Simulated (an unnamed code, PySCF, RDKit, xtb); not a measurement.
# CH5As: from the formula to a structure, part 2 of 2

Task: start from the formula CH5As, draw up candidate structures, narrow them down in stages, and characterise the one that lies lowest at 298.15 K.

xtb, the unnamed code and PySCF; isolated molecules.

**12. Density, orbitals and dipole (PBE0/def2-TZVPD)**

input.yaml

```yaml
basis:
  gaussian:
    orbitals: def2-TZVPD
crystal:
  periodic: [false, false, false]
  atoms:
    - {symbol: C, position_ang: [-2.733805, 0.264098, -1.754185]}
    - {symbol: As, position_ang: [-2.487672, -1.539397, -0.994319]}
    - {symbol: H, position_ang: [-2.671504, 1.044523, -0.998855]}
    - {symbol: H, position_ang: [-1.966071, 0.426675, -2.510891]}
    - {symbol: H, position_ang: [-3.709233, 0.303121, -2.239438]}
    - {symbol: H, position_ang: [-3.429385, -1.338746, 0.187156]}
    - {symbol: H, position_ang: [-1.270164, -1.185542, -0.148491]}
output:
  forces: true
  orbitals: {seedname: orbitals}
hamiltonian:
  xc: {name: PBE0}
```

Launch:

```
$ dft run input.yaml --threads 2 --pin off --max-ram 4350MiB --events-out events.jsonl --progress --plain --runs-dir runs
```

Log (excerpt; [...] marks lines left out):

```text
Warning: RAYON_NUM_THREADS=2 ignored (pool sized by the plan → 2); use --threads N
Functional definition: PBE0
  name "PBE0"
[...]
866 factors; their error is unknown
[...]
mean field -61951.27748843 eV, -2276.6674556157 hartree, gradient 3.7e-5 eV, S^2 0.000000; 0 other end points of the search recorded, 0 dependent functions left out
[...]
reference -61951.27751653 eV, -2276.6674566484 hartree; 22, 22 occupied and 114, 114 virtual orbitals, 866 factors
Total energy: -61951.27751653 eV, -2276.6674566484 hartree
Atom 0 at    -2.733805     0.264098    -1.754185 Å, force    -0.001171    -0.001040    -0.007947 eV/Å
Atom 1 at    -2.487672    -1.539397    -0.994319 Å, force     0.000052     0.010069     0.005373 eV/Å
Atom 2 at    -2.671504     1.044523    -0.998855 Å, force    -0.000177     0.002156    -0.000086 eV/Å
Atom 3 at    -1.966071     0.426675    -2.510891 Å, force    -0.000413     0.001035    -0.000482 eV/Å
Atom 4 at    -3.709233     0.303121    -2.239438 Å, force     0.000139     0.001063    -0.000608 eV/Å
Atom 5 at    -3.429385    -1.338746     0.187156 Å, force    -0.002830    -0.006917     0.002456 eV/Å
Atom 6 at    -1.270164    -1.185542    -0.148491 Å, force     0.004401    -0.006366     0.001293 eV/Å
Dipole moment:    -0.017502     0.200939    -0.020857 e Å
```

Wall time 2 s (2 threads of Intel Xeon at 2.70GHz, shared host).

**13. Frequencies after a tight-binding relaxation (GFN2-xTB)**

start.xyz

```xyz
7
c631a
C     -2.733805     0.264098    -1.754185
As    -2.487672    -1.539397    -0.994319
H     -2.671504     1.044523    -0.998855
H     -1.966071     0.426675    -2.510891
H     -3.709233     0.303121    -2.239438
H     -3.429385    -1.338746     0.187156
H     -1.270164    -1.185542    -0.148491
```

Launch:

```
$ xtb start.xyz --gfn 2 --ohess tight
```

Log (excerpt; [...] marks lines left out):

```text
* xtb version 6.7.1
[...]
          :  # basis functions                  19          :
[...]
          :  # electrons                        14          :
[...]
          :  Hamiltonian                  GFN2-xTB          :
[...]
          :  net charge                          0          :
          :  unpaired electrons                  0          :
[...]
   *** convergence criteria satisfied after 11 iterations ***
[...]
   *** GEOMETRY OPTIMIZATION CONVERGED AFTER 6 ITERATIONS ***
[...]
   *** convergence criteria satisfied after 3 iterations ***
[...]
         ::                     SUMMARY                     ::
         :::::::::::::::::::::::::::::::::::::::::::::::::::::
         :: total energy              -7.038528461640 Eh    ::
         :: gradient norm              0.000763271989 Eh/a0 ::
         :: HOMO-LUMO gap              6.324456113220 eV    ::
         ::.................................................::
         :: SCC energy                -7.105773462472 Eh    ::
         :: -> isotropic ES            0.001767488146 Eh    ::
         :: -> anisotropic ES          0.000827872652 Eh    ::
         :: -> anisotropic XC          0.003113156656 Eh    ::
         :: -> dispersion             -0.002600467158 Eh    ::
         :: repulsion energy           0.067245000832 Eh    ::
         :: add. restraining           0.000000000000 Eh    ::
         :: total charge              -0.000000000000 e     ::
         :::::::::::::::::::::::::::::::::::::::::::::::::::::
[...]
         7        2.0000           -0.3941593             -10.7256 (HOMO)
         8                         -0.1617399              -4.4012 (LUMO)
[...]
     #   Z          covCN         q      C6AA      α(0)
     1   6 C        3.692    -0.132    23.230     6.897
     2  33 As       2.863     0.076   212.085    26.690
     3   1 H        0.925     0.046     2.367     2.406
     4   1 H        0.925     0.041     2.441     2.443
     5   1 H        0.925     0.041     2.441     2.443
     6   1 H        0.971    -0.036     3.753     3.028
     7   1 H        0.971    -0.036     3.753     3.028
[...]
          | TOTAL ENERGY               -7.038528461640 Eh   |
          | TOTAL ENTHALPY             -6.983544138630 Eh   |
          | TOTAL FREE ENERGY          -7.014336415774 Eh   |
          | GRADIENT NORM               0.000763272080 Eh/α |
[...]
```

**14. Electronic excitations (TD-PBE0/def2-SVPD)**

An in-house driver calls PySCF's response routines at TD-PBE0/def2-SVPD; it has no typed input.

Log:

```text
coarse grid: 24872 points
cycle   1  E = -2276.3334913953  dE = -8.558e-01  |g| = 2.733e-01  |ddm| = 2.833e+00
cycle   2  E = -2276.3285243310  dE =  4.967e-03  |g| = 2.939e-01  |ddm| = 6.339e-01
cycle   3  E = -2276.3486836291  dE = -2.016e-02  |g| = 3.647e-02  |ddm| = 3.123e-01
cycle   4  E = -2276.3490969674  dE = -4.133e-04  |g| = 4.302e-03  |ddm| = 4.778e-02
cycle   5  E = -2276.3491019429  dE = -4.976e-06  |g| = 8.883e-04  |ddm| = 6.824e-03
final grid: 51144 points
cycle   6  E = -2276.3490747589  dE = -1.314e-07  |g| = 6.972e-04  |ddm| = 4.255e-03
cycle   7  E = -2276.3490747992  dE = -4.032e-08  |g| = 5.658e-04  |ddm| = 1.606e-03
cycle   8  E = -2276.3490748562  dE = -5.697e-08  |g| = 1.922e-05  |ddm| = 6.684e-04
cycle   9  E = -2276.3490748562  dE = -7.822e-11  |g| = 4.709e-06  |ddm| = 3.317e-05
converged SCF energy = -2276.3490748562

Static polarisability (au): isotropic 46.759, principal 43.376 43.644 53.255

Singlet excitations
state   eV       nm        f      main configurations
  1   6.2308    199.0   0.06675   H->L 0.97
  2   6.8829    180.1   0.14208   H->L+2 0.98
  3   6.9252    179.0   0.08117   H->L+1 0.95
  4   8.1837    151.5   0.00453   H->L+3 0.82
  5   8.4883    146.1   0.02680   H-1->L 0.61, H->L+4 0.32
  6   8.4979    145.9   0.01075   H-2->L 0.80, H-1->L+1 0.17
  7   8.5939    144.3   0.05254   H->L+4 0.57, H-1->L 0.26, H->L+3 0.11
  8   8.9540    138.5   0.00003   H->L+5 0.80, H-1->L+1 0.13

Triplet excitations (Tamm-Dancoff, eV): 5.3417 5.5621 6.3857
```

The roots found:

```
excited state  energy (eV)  strength
            1        6.231    0.0668
            2        6.883    0.1421
            3        6.925    0.0812
            4        8.184    0.0045
            5        8.488    0.0268
            6        8.498    0.0107
            7        8.594    0.0525
            8        8.954    0.0000
```

**15. NMR shieldings (GIAO PBE0/pcSseg-1)**

An in-house driver calls PySCF's response routines at GIAO PBE0/pcSseg-1; it has no typed input.

Log:

```text
coarse grid: 24872 points
cycle   1  E = -2276.3815963829  dE = -9.420e-01  |g| = 7.024e-01  |ddm| = 2.268e+00
cycle   2  E = -2276.3755406018  dE =  6.056e-03  |g| = 5.464e-01  |ddm| = 4.793e-01
cycle   3  E = -2276.4065505113  dE = -3.101e-02  |g| = 1.167e-01  |ddm| = 3.819e-01
cycle   4  E = -2276.4095069808  dE = -2.956e-03  |g| = 2.633e-02  |ddm| = 1.235e-01
cycle   5  E = -2276.4096781232  dE = -1.711e-04  |g| = 3.518e-03  |ddm| = 2.092e-02
cycle   6  E = -2276.4096804824  dE = -2.359e-06  |g| = 6.359e-04  |ddm| = 5.252e-03
final grid: 51144 points
cycle   7  E = -2276.4096534758  dE = -3.799e-08  |g| = 7.515e-04  |ddm| = 2.099e-03
cycle   8  E = -2276.4096534667  dE =  9.106e-09  |g| = 9.315e-04  |ddm| = 1.840e-03
cycle   9  E = -2276.4096535837  dE = -1.171e-07  |g| = 5.674e-05  |ddm| = 8.349e-04
cycle  10  E = -2276.4096535848  dE = -1.101e-09  |g| = 1.159e-05  |ddm| = 8.901e-05
cycle  11  E = -2276.4096535848  dE = -3.183e-11  |g| = 1.173e-06  |ddm| = 1.122e-05
converged SCF energy = -2276.4096535848

GIAO shielding tensors (ppm)
atom      isotropic    diamagn.    paramagn.     s11        s22        s33       span
  0 C      188.363     247.700     -59.337    178.449    192.124    194.515     16.065
  1 As    1715.105    2875.069   -1159.964   1578.935   1702.626   1863.753    284.818
  2 H       29.971      30.665      -0.694     23.394     27.863     38.656     15.262
  3 H       30.965      30.022       0.943     25.583     28.081     39.231     13.648
  4 H       30.965      26.838       4.127     25.583     28.081     39.231     13.647
  5 H       28.285      28.881      -0.595     21.500     24.049     39.306     17.806
  6 H       28.285      29.891      -1.607     21.499     24.048     39.306     17.806
```

Isotropic shieldings, averaged over atoms that the bond graph makes equivalent (absolute, not shifts):

```
     atoms  shielding (ppm)
        C1            188.4
       As2           1715.1
H3, H4, H5            30.63
    H6, H7            28.28
```

**16. The cation at the same geometry (PBE0/def2-TZVPD)**

Edit input.yaml of step 12 so:

```diff
@@ -1,4 +1 @@
-basis:
-  gaussian:
-    orbitals: def2-TZVPD
 crystal:
@@ -13,6 +10,10 @@
     - {symbol: H, position_ang: [-1.270164, -1.185542, -0.148491]}
-output:
-  forces: true
-  orbitals: {seedname: orbitals}
+basis:
+  gaussian:
+    orbitals: def2-TZVPD
+total_charge: 1
+magnetization:
+  spin_polarized: true
+  initial_magnetization: 1
 hamiltonian:
-  xc: {name: PBE0}
+  xc: pbe0
```

Launch:

```
$ dft run input.yaml --threads 2 --pin off --max-ram 4350MiB --events-out events.jsonl --progress --plain --runs-dir runs
```

Log:

```text
Warning: RAYON_NUM_THREADS=2 ignored (pool sized by the plan → 2); use --threads N
Functional definition: PBE0
  name "PBE0"
  parameter a = 0.25
  parameter kappa = 0.804
  parameter beta = 0.06672455060314922
  exchange = (1 - a)*pbe_x(kappa = kappa, mu = beta*pi^2/3) + a*exact_x
  correlation = pbe_c(beta = beta)
866 factors; their error is unknown
mean field evaluation 1: about -61929.7805 eV, gradient 5.0e1 eV
mean field evaluation 2: about -61907.3761 eV, gradient 6.8e1 eV
mean field evaluation 4: about -61941.3595 eV, gradient 5.5e0 eV
mean field evaluation 8: about -61941.4849 eV, gradient 1.9e-1 eV
mean field evaluation 16: about -61941.7145 eV, gradient 2.3e-3 eV
mean field -61941.71454623 eV, -2276.3160239717 hartree, gradient 5.6e-5 eV, S^2 0.752577; 0 other end points of the search recorded, 0 dependent functions left out
reference -61941.71457110 eV, -2276.3160248860 hartree; 22, 21 occupied and 114, 115 virtual orbitals, 866 factors
Total energy: -61941.71457110 eV, -2276.3160248860 hartree
```

Wall time 3 s (2 threads of Intel Xeon at 2.70GHz, shared host).

Difference from the parent: 9.56 eV.

**17. The anion at the same geometry (PBE0/def2-TZVPD)**

Edit input.yaml of step 16 so:

```diff
@@ -11,9 +11,6 @@
 basis:
-  gaussian:
-    orbitals: def2-TZVPD
-total_charge: 1
-magnetization:
-  spin_polarized: true
-  initial_magnetization: 1
-hamiltonian:
-  xc: pbe0
+  gaussian: {orbitals: def2-TZVPD}
+total_charge: -1
+magnetization: {spin_polarized: true, initial_magnetization: 1}
+hamiltonian: {xc: {name: PBE0}}
+scf: {lower_state_search: off}
```

Launch:

```
$ dft run input.yaml --threads 2 --pin off --max-ram 4350MiB --events-out events.jsonl --progress --plain --runs-dir runs
```

Log (excerpt; [...] marks lines left out):

```text
Warning: RAYON_NUM_THREADS=2 ignored (pool sized by the plan → 2); use --threads N
Functional definition: PBE0
  name "PBE0"
[...]
866 factors; their error is unknown
[...]
mean field -61950.09988598 eV, -2276.6241795239 hartree, gradient 4.3e-6 eV, S^2 0.750791; 0 other end points of the search recorded, 0 dependent functions left out
reference -61950.09991645 eV, -2276.6241806437 hartree; 23, 22 occupied and 113, 114 virtual orbitals, 866 factors
Total energy: -61950.09991645 eV, -2276.6241806437 hartree
Checks for a lower state left out: stability, starts, cluster_reference, orbital_swaps, neighbouring_geometries, increment
```

Run time: 2.5 s. Hardware: 2 threads of Intel Xeon at 2.70GHz, shared host.

Parent less the species with the added electron: -1.18 eV. The extra electron isn't bound at this geometry, so the number measures the basis, not the molecule.

**18. The triplet at the same geometry (PBE0/def2-TZVPD)**

Edit input.yaml of step 17 so:

```diff
@@ -11,6 +11,8 @@
 basis:
-  gaussian: {orbitals: def2-TZVPD}
-total_charge: -1
-magnetization: {spin_polarized: true, initial_magnetization: 1}
-hamiltonian: {xc: {name: PBE0}}
-scf: {lower_state_search: off}
+  gaussian:
+    orbitals: def2-TZVPD
+hamiltonian:
+  xc: {name: PBE0}
+magnetization:
+  spin_polarized: true
+  initial_magnetization: 2
```

Launch:

```
$ dft run input.yaml --threads 2 --pin off --max-ram 4350MiB --events-out events.jsonl --progress --plain --runs-dir runs
```

Log:

```text
Warning: RAYON_NUM_THREADS=2 ignored (pool sized by the plan → 2); use --threads N
Functional definition: PBE0
  name "PBE0"
  parameter a = 0.25
  parameter kappa = 0.804
  parameter beta = 0.06672455060314922
  exchange = (1 - a)*pbe_x(kappa = kappa, mu = beta*pi^2/3) + a*exact_x
  correlation = pbe_c(beta = beta)
866 factors; their error is unknown
mean field evaluation 1: about -61938.9177 eV, gradient 3.8e1 eV
mean field evaluation 2: about -61928.7557 eV, gradient 5.3e1 eV
mean field evaluation 4: about -61945.7140 eV, gradient 2.3e0 eV
mean field evaluation 8: about -61945.7493 eV, gradient 7.9e-2 eV
mean field evaluation 16: about -61945.9783 eV, gradient 8.2e-4 eV
mean field evaluation 32: about -61945.9783 eV, gradient 8.4e-6 eV
mean field -61945.97827798 eV, -2276.4727132235 hartree, gradient 8.4e-6 eV, S^2 2.004108; 4 other end points of the search recorded, 0 dependent functions left out
reference -61945.97831430 eV, -2276.4727145583 hartree; 23, 21 occupied and 113, 115 virtual orbitals, 866 factors
Total energy: -61945.97831430 eV, -2276.4727145583 hartree
```

Wall time 7.5 s (2 threads of Intel Xeon at 2.70GHz, shared host).

It lies 5.30 eV above the singlet.

**19. Stability of the closed-shell solution (PBE0/def2-SVP)**

input.py

```python
from pyscf import gto, dft

mol = gto.Mole()
mol.atom = '''
C   -2.733805   0.264098  -1.754185
As  -2.487672  -1.539397  -0.994319
H   -2.671504   1.044523  -0.998855
H   -1.966071   0.426675  -2.510891
H   -3.709233   0.303121  -2.239438
H   -3.429385  -1.338746   0.187156
H   -1.270164  -1.185542  -0.148491
'''
mol.verbose = 3
mol.basis = 'def2-svp'
mol.charge = 0
mol.max_memory = 3100
mol.build()

mf = dft.RKS(mol, xc='pbe0')
mf = mf.density_fit(auxbasis='def2-universal-jkfit')
mf.grids.level = 3
mf.max_cycle = 100
mf.kernel()
if not mf.converged:
    mf = mf.newton().run(mf.mo_coeff, mf.mo_occ)

etot = mf.e_tot
print('E(%s) = %.9f' % ('PBE0', etot))
mo_i, mo_e, stable_i, stable_e = mf.stability(internal=True, external=True, return_status=True)
print('stable: internal', stable_i, 'external', stable_e)
```

Launch:

```
$ OMP_NUM_THREADS=2 python input.py
```

Log:

```text
converged SCF energy = -2276.34585112053
E(PBE0) = -2276.345851121
<class 'pyscf.df.df_jk.DFRKS'> wavefunction is stable in the internal stability analysis
<class 'pyscf.df.df_jk.DFRKS'> wavefunction is stable in the real -> complex stability analysis
<class 'pyscf.df.df_jk.DFRKS'> wavefunction is stable in the RHF/RKS -> UHF/UKS stability analysis
stable: internal True external True
```

**20. Results**

What follows sums up all 2 parts.

| quantity | value |
| --- | --- |
| lowest structure found | C[AsH2], singlet, Cs |
| next finalist | [CH2][AsH3] ‡, singlet, 62.1 kcal/mol higher in G |
| share at equilibrium, among the finalists | 100.0 % |
| funnel | 18 starts, 3 minima at GFN2-xTB, 5 screening runs, 3 relaxed, 3 ranked |
| harmonic wavenumbers, lowest and highest (PBE0-D4/def2-TZVP) | 195 and 3178 cm⁻¹ |
| rotational constants, same geometry | 2.177, 0.2956, 0.2943 cm⁻¹ |
| dipole moment (PBE0/def2-TZVPD) | 0.97 D |
| HOMO energy (PBE0/def2-TZVPD) | -7.23 eV |
| LUMO energy (PBE0/def2-TZVPD) | -0.05 eV |
| HOMO–LUMO gap (PBE0/def2-TZVPD) | 7.18 eV |
| lowest excitation (TD-PBE0/def2-SVPD) | 6.23 eV (f = 0.067) |
| strongest of the states computed, same level | 6.88 eV (f = 0.142) |
| lowest triplet excitation, same level, Tamm-Dancoff | 5.34 eV |
| vertical ionisation energy | 9.56 eV |
| vertical electron affinity | -1.18 eV (unbound: the value depends on the basis) |
| vertical triplet less singlet | +5.30 eV |

In words: The lowest structure found is `C[AsH2]`. Among the finalists first place is clear (62.1 kcal/mol); structures outside the list aren't covered. r2SCAN-D4/def2-SVP, PBE0-D4/def2-TZVP, HF/def2-TZVPP and MP2/def2-TZVPP already put its bonding pattern lowest among the structures in one piece. Lowest found is not proven lowest: the search is finite, and each finalist counts with one conformer. Patterns outside the rules of the enumeration were met only by chance. The lowest isomer need not be the one that is made and kept in a bottle, which depends on barriers.

‡ marks the bonded skeleton alone, with all bonds drawn single: no Lewis structure was assigned that passes a check against the bond lengths.
